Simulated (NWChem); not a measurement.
# C4H6 (2-butyne) at TPSSh/cc-pVDZ (density fitting)

Aim: the electronic atomisation energy of C4H6 (2-butyne) at TPSSh/cc-pVDZ (density fitting), from 3 runs. 

The results are computed with NWChem 7.3.0.

### 1 The molecule

C4H6 has 10 atoms, charge 0, and is taken as a singlet. As SMILES, `CC#CC`. The shape is that of a PBE0-D4/def2-TZVP optimisation.

Bond lengths: C1–C2 1.451 Å, C2–C3 1.202 Å, C3–C4 1.451 Å, C1–H5 1.093 Å, C1–H6 1.093 Å, C1–H7 1.093 Å, C4–H8 1.093 Å, C4–H9 1.093 Å, C4–H10 1.093 Å. Some angles: C1–C2–C3 180.0°, C2–C3–C4 180.0°, C2–C1–H5 111.1°, C2–C1–H6 111.1°, C2–C1–H7 111.1°, C3–C4–H8 111.1°, C3–C4–H9 111.1°, C3–C4–H10 111.1°, H5–C1–H6 107.8°, H5–C1–H7 107.8°.

### 2 A single-point energy at TPSSh/cc-pVDZ (density fitting)

File input.nw:

```
start input
title "C4H6"
memory stack 880 mb heap 220 mb global 1100 mb
charge 0

geometry units angstroms noautosym nocenter noautoz
 C       -0.988400       1.211300      -1.318100
 C       -0.283900       0.351000      -0.385600
 C        0.299800      -0.361500       0.386500
 C        1.005100      -1.221500       1.318700
 H       -1.555600       0.623200      -2.044200
 H       -1.691300       1.865400      -0.795800
 H       -0.291300       1.844700      -1.872600
 H        2.083000      -1.195200       1.139600
 H        0.830200      -0.909200       2.351500
 H        0.675500      -2.259300       1.223000
end

basis spherical bse
 * library cc-pVDZ
end

basis "cd basis" spherical
 * library "dgauss a1 dft coulomb fitting"
end

dft
 xc xctpssh
 grid fine
 convergence energy 1e-08
 iterations 100
 mulliken
 noprint "final vectors analysis"
end

task dft
```

On the command line:

```bash
nwchem input.nw > input.out
```

Output:

```text
[...]
          Wavefunction type:  closed shell.
          No. of atoms     :    10
          No. of electrons :    30
[...]
          Charge           :     0
          Spin multiplicity:     1
[...]
          AO basis - number of functions:    86
[...]
              XC Information
              --------------
                  TPSS hybrid Method XC Functional
                     Hartree-Fock (Exact) Exchange  0.100
                  TPSS metaGGA Exchange Functional  0.900
             TPSS03 metaGGA Correlation Functional  1.000
[...]
 d= 0,ls=0.0,diis     1   -155.9716568660 -2.56D+02  8.26D-03  2.73D-01     3.1
[...]
 d= 0,ls=0.0,diis     8   -156.0117195601 -6.96D-09  1.35D-06  2.72D-08    17.3
         Total DFT energy =     -156.011719560097
      One electron energy =     -406.779063124966
           Coulomb energy =      174.355031962548
    Exchange-Corr. energy =      -23.955911405837
 Nuclear repulsion energy =      100.368223008157
[...]
      Total Density - Mulliken Population Analysis
     ---------------------------------------------
    Atom       Charge   Shell Charges
 -----------   ------   -------------------------------------------------------
    1 C    6     5.94   2.01  0.66  0.21  2.12  0.88  0.06
    2 C    6     6.21   2.01  0.67  0.61  2.05  0.80  0.06
    3 C    6     6.21   2.01  0.67  0.61  2.05  0.80  0.06
    4 C    6     5.94   2.01  0.66  0.21  2.12  0.88  0.06
    5 H    1     0.95   0.76  0.16  0.03
    6 H    1     0.95   0.76  0.16  0.03
    7 H    1     0.95   0.76  0.16  0.03
    8 H    1     0.95   0.76  0.16  0.03
    9 H    1     0.95   0.76  0.16  0.03
   10 H    1     0.95   0.76  0.16  0.03
[...]
```

Wall time 18 s (1 thread of Intel Xeon 6975P-C (Granite Rapids), shared host); peak memory 0.11 GiB.

### 3 The C atom

File struct.nw:

```
echo
start struct
title "C TPSSh"
memory total 2200 mb

geometry units angstrom noautosym nocenter noautoz
C     0.000000    0.000000    0.000000
end

basis "ao basis" spherical bse
* library cc-pVDZ
end

basis "cd basis" spherical
* library "dgauss a1 dft coulomb fitting"
end

dft
xc xctpssh
mult 3
grid fine
convergence energy 1e-08
maxiter 100
mulliken
print low
end

task dft energy
```

On the command line:

```bash
nwchem struct.nw > struct.out
```

Output:

```text
[...]
 d= 0,ls=0.0,diis     1    -37.8263782540 -3.78D+01  2.74D-02  5.53D-02     0.1
[...]
 d= 0,ls=0.0,diis     6    -37.8574850729 -8.77D-11  5.60D-09  1.46D-15     0.3
[...]
         Total DFT energy =      -37.857485072866
      One electron energy =      -50.469673738368
           Coulomb energy =       17.855434051312
    Exchange-Corr. energy =       -5.243245385810
 Nuclear repulsion energy =        0.000000000000
[...]
      Total Density - Mulliken Population Analysis
     ---------------------------------------------
    Atom       Charge   Shell Charges
 -----------   ------   -------------------------------------------------------
    1 C    6     6.00   2.01  0.91  1.08  1.24  0.76  0.00
     --------------------------------------------
      Spin Density - Mulliken Population Analysis
     --------------------------------------------
    Atom       Charge   Shell Charges
 -----------   ------   -------------------------------------------------------
    1 C    6     2.00   0.00  0.06 -0.06  1.24  0.76 -0.00
[...]
      <S2> =      2.0032 (Exact =     2.0000)
[...]
```

Run time: 0.97 s. Hardware: 1 thread of Intel Xeon 6975P-C (Granite Rapids), shared host; peak memory 0.1 GiB.

### 4 The H atom, same level

File a.xyz:

```xyz
1
H energy
H      0.000000     0.000000     0.000000
```

File a.nw:

```
start a
title "H energy"
memory stack 880 mb heap 220 mb global 1100 mb

geometry units angstroms noautosym nocenter noautoz
  load a.xyz
end

basis spherical bse
  H library cc-pVDZ
end

basis "cd basis" spherical
  H library "dgauss a1 dft coulomb fitting"
end

dft
  xc xctpssh
  mult 2
  grid fine
  convergence energy 1e-08
  maxiter 100
  mulliken
  noprint "final vectors analysis"
end

task dft energy
```

On the command line:

```bash
nwchem a.nw > a.out
```

Output:

```text
[...]
          Wavefunction type:  spin polarized.
          No. of atoms     :     1
          No. of electrons :     1
[...]
          Charge           :     0
          Spin multiplicity:     2
[...]
          AO basis - number of functions:     5
[...]
              XC Information
              --------------
                  TPSS hybrid Method XC Functional
                     Hartree-Fock (Exact) Exchange  0.100
                  TPSS metaGGA Exchange Functional  0.900
             TPSS03 metaGGA Correlation Functional  1.000
[...]
 d= 0,ls=0.0,diis     1     -0.4994308555 -4.99D-01  7.74D-04  4.19D-06     0.1
[...]
  Singularity in Pulay matrix. Error and Fock matrices removed.
 d= 0,ls=0.0,diis     3     -0.4994339983 -1.88D-07  3.50D-07  8.33D-13     0.1
[...]
  Singularity in Pulay matrix. Error and Fock matrices removed.
 d= 0,ls=0.0,diis     4     -0.4994339983 -5.90D-13  5.28D-09  1.84D-16     0.1
[...]
         Total DFT energy =       -0.499433998262
      One electron energy =       -0.499275558770
           Coulomb energy =        0.313199221366
    Exchange-Corr. energy =       -0.313357660857
 Nuclear repulsion energy =        0.000000000000
[...]
      Total Density - Mulliken Population Analysis
     ---------------------------------------------
    Atom       Charge   Shell Charges
 -----------   ------   -------------------------------------------------------
    1 H    1     1.00   0.55  0.45  0.00
     --------------------------------------------
      Spin Density - Mulliken Population Analysis
     --------------------------------------------
    Atom       Charge   Shell Charges
 -----------   ------   -------------------------------------------------------
    1 H    1     1.00   0.55  0.45  0.00
[...]
      <S2> =      0.7500 (Exact =     0.7500)
[...]
```

Wall time 0.7 s (1 thread of Intel Xeon 6975P-C (Granite Rapids), shared host); peak memory 0.1 GiB.

### 5 Summary of results

At TPSSh/cc-pVDZ (density fitting):

```
                     quantity          value
       molecule: total energy  -156.01172 Eh
      molecule: dipole moment         0.00 D
         C atom: total energy   -37.85749 Eh
                 C atom: ⟨S²⟩          2.003
         H atom: total energy    -0.49943 Eh
                 H atom: ⟨S²⟩          0.750
electronic atomisation energy      43.135 eV
```

**Reading.** Taking the molecule apart into free atoms costs 43.13 eV (995 kcal/mol), before zero-point energy and without spin-orbit coupling.
